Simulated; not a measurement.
# YSn3: energies, forces and stress near the listed structure

A set of self-consistent runs on YSn3 under distortions along a subgroup's directions, distortions that keep the symmetry, other functionals, to map its energy surface near the listed cell.

Program: an electronic-structure code. Level of theory: DFT PBEsol, scalar-relativistic, plane waves, PAW. These are calculated values, not measurements.

### Step 1. The starting structure

The structure is cubic, space group Fm-3m (No. 225). The conventional cell has a = 7.642 Å, b = 7.642 Å, c = 7.642 Å, α = 90.00°, β = 90.00°, γ = 90.00°. Around Y (site symmetry m-3m) lie 8 Sn at 3.31 Å. Sn (site symmetry m-3m) has 8 Sn at 3.31 Å as nearest neighbours. Sn (site symmetry -43m) is surrounded by 4 Y at 3.31 Å and 4 Sn at 3.31 Å.

As a file:

```
CELL_PARAMETERS angstrom
0.00000 3.82079 3.82079
3.82079 0.00000 3.82079
3.82079 3.82079 0.00000
ATOMIC_POSITIONS crystal
Y 0.00000 0.00000 0.00000
Sn 0.50000 0.50000 0.50000
Sn 0.25000 0.25000 0.25000
Sn 0.75000 0.75000 0.75000
```

The structure comes from the Materials Project (structure only).

### Step 2. A distortion that keeps the symmetry

Against the listed cell: strain xx, yy, zz, yz, xz, xy = +0.8, +0.8, +0.8, +0.0, +0.0, +0.0 %.

input.yaml reads:

```yaml
crystal:
  lattice:
    - [0.0, 3.8508958094, 3.8508958094]
    - [3.8508958094, 0.0, 3.8508958094]
    - [3.8508958094, 3.8508958094, 0.0]
  atoms:
    - { symbol: "Y", position: [0.0, 0.0, 0.0] }
    - { symbol: Sn, position: [0.5, 0.5, 0.5] }
    - { symbol: Sn, position: [0.25, 0.25, 0.25] }
    - { symbol: Sn, position: [0.75, 0.75, 0.75] }
basis:
  ecutwfc: 420
kpoints:
  mp_grid: { grid: [10, 10, 10] }
hamiltonian:
  xc: pbesol
scf:
  occupations: { method: gaussian, width: 0.1 }
output:
  forces: true
  stress: true
  eigenvalues: true
```

### Step 3. Strain and moves within a subgroup

input.yaml reads:

```yaml
crystal:
  lattice:
    - [0.0, 3.7475817019, 3.7475817019]
    - [3.5947501819, 0.15283152, 3.5947501819]
    - [3.7475817019, 3.7475817019, 0.0]
  atoms:
    - { symbol: "Y", position: [0.012783906, -0.0383517181, 0.012783906] }
    - { symbol: Sn, position: [0.4818068805, 0.5545793585, 0.4818068805] }
    - { symbol: Sn, position: [0.2542386454, 0.2372840639, 0.2542386454] }
    - { symbol: Sn, position: [0.7511705681, 0.7464882957, 0.7511705681] }
basis:
  ecutwfc: 420
kpoints:
  mp_grid: { grid: [9, 10, 9] }
hamiltonian:
  xc: pbesol
scf:
  occupations: { method: gaussian, width: 0.1 }
output:
  forces: true
  stress: true
  eigenvalues: true
```

### Step 4. Another functional, on a distorted cell: r2SCAN

input.yaml reads:

```yaml
crystal:
  lattice:
    - [0.0, 3.8636190335, 3.8636190335]
    - [3.8636190335, 0.0, 3.8636190335]
    - [3.8636190335, 3.8636190335, 0.0]
  atoms:
    - { symbol: "Y", position: [0.0, 0.0, 0.0] }
    - { symbol: Sn, position: [0.5, 0.5, 0.5] }
    - { symbol: Sn, position: [0.25, 0.25, 0.25] }
    - { symbol: Sn, position: [0.75, 0.75, 0.75] }
basis:
  ecutwfc: 500
kpoints:
  mp_grid: { grid: [10, 10, 10] }
hamiltonian:
  xc: r2scan
scf:
  occupations: { method: gaussian, width: 0.1 }
output:
  forces: true
  stress: true
  eigenvalues: true
```

### Step 5. A distortion that keeps the symmetry

Changes to input.yaml since step 4:

```diff
@@ -2,5 +2,5 @@
   lattice:
-    - [0.0, 3.8636190335, 3.8636190335]
-    - [3.8636190335, 0.0, 3.8636190335]
-    - [3.8636190335, 3.8636190335, 0.0]
+    - [0.0, 3.7672587601, 3.7672587601]
+    - [3.7672587601, 0.0, 3.7672587601]
+    - [3.7672587601, 3.7672587601, 0.0]
   atoms:
@@ -11,3 +11,3 @@
 basis:
-  ecutwfc: 500
+  ecutwfc: 420
 kpoints:
@@ -15,3 +15,3 @@
 hamiltonian:
-  xc: r2scan
+  xc: pbesol
 scf:
```

### Step 6. Functional and cell changed: PBE

Changes to input.yaml since step 5:

```diff
@@ -2,5 +2,5 @@
   lattice:
-    - [0.0, 3.7672587601, 3.7672587601]
-    - [3.7672587601, 0.0, 3.7672587601]
-    - [3.7672587601, 3.7672587601, 0.0]
+    - [0.0, 3.8241120856, 3.8241120856]
+    - [3.8241120856, 0.0, 3.8241120856]
+    - [3.8241120856, 3.8241120856, 0.0]
   atoms:
@@ -15,3 +15,3 @@
 hamiltonian:
-  xc: pbesol
+  xc: pbe
 scf:
```

### Step 7. Strain and moves within the space group

Changes to input.yaml since step 6:

```diff
@@ -2,5 +2,5 @@
   lattice:
-    - [0.0, 3.8241120856, 3.8241120856]
-    - [3.8241120856, 0.0, 3.8241120856]
-    - [3.8241120856, 3.8241120856, 0.0]
+    - [0.0, 3.7260324576, 3.7260324576]
+    - [3.7260324576, 0.0, 3.7260324576]
+    - [3.7260324576, 3.7260324576, 0.0]
   atoms:
@@ -15,3 +15,3 @@
 hamiltonian:
-  xc: pbe
+  xc: pbesol
 scf:
```

### Step 8. Strain and moves within the space group

Changes to input.yaml since step 7:

```diff
@@ -2,5 +2,5 @@
   lattice:
-    - [0.0, 3.7260324576, 3.7260324576]
-    - [3.7260324576, 0.0, 3.7260324576]
-    - [3.7260324576, 3.7260324576, 0.0]
+    - [0.0, 4.0075863253, 4.0075863253]
+    - [4.0075863253, 0.0, 4.0075863253]
+    - [4.0075863253, 4.0075863253, 0.0]
   atoms:
```

Q: Predict the outcome of this session. Wanted: for each run, case; energy; pressure; largest force.

The runs gave:

```
step                                             case  energy (meV/atom)  pressure (GPa)  largest force (eV/Å)  gap on the mesh (eV)
   2             a distortion that keeps the symmetry               +0.0            -3.5                  0.00                  0.00
   3               strain and moves within a subgroup             +60.5*             6.4                  1.14                  0.00
   4  another functional, on a distorted cell: r2SCAN                n/a            -2.3                  0.00                  0.00
   5             a distortion that keeps the symmetry              -21.9            -0.2                  0.00                  0.00
   6                 functional and cell changed: PBE                n/a             0.1                  0.00                  0.00
   7          strain and moves within the space group              -17.5             1.9                  0.00                  0.00
   8          strain and moves within the space group             +127.5            -7.3                  0.00                  0.00
```

Energies are counted from step 2, with the smearing taken to zero; a star marks another k mesh, which blurs the difference by a few meV. Other atoms or functionals have another zero of energy (n/a). A gap of 0.00 means a metal on the mesh.

**Reading.** Among the distorted cells of the listed formula and level the largest force, 1.14 eV/Å, acts on Sn2 in step 3. In these cells pressure follows the volume: 6.4 GPa in the smallest cell, -7.3 GPa in the largest. The distorted cells of the listed formula and level are metallic on the mesh.

Wall-clock times with 4 atoms in the input: PBE single point, 7.3 s; PBEsol single point (5 runs), 7 to 54 s each; r2SCAN single point, 21 s. They ran on one thread (processor not recorded). The times give a sense of scale, and aren't a controlled comparison. The program was a development build.
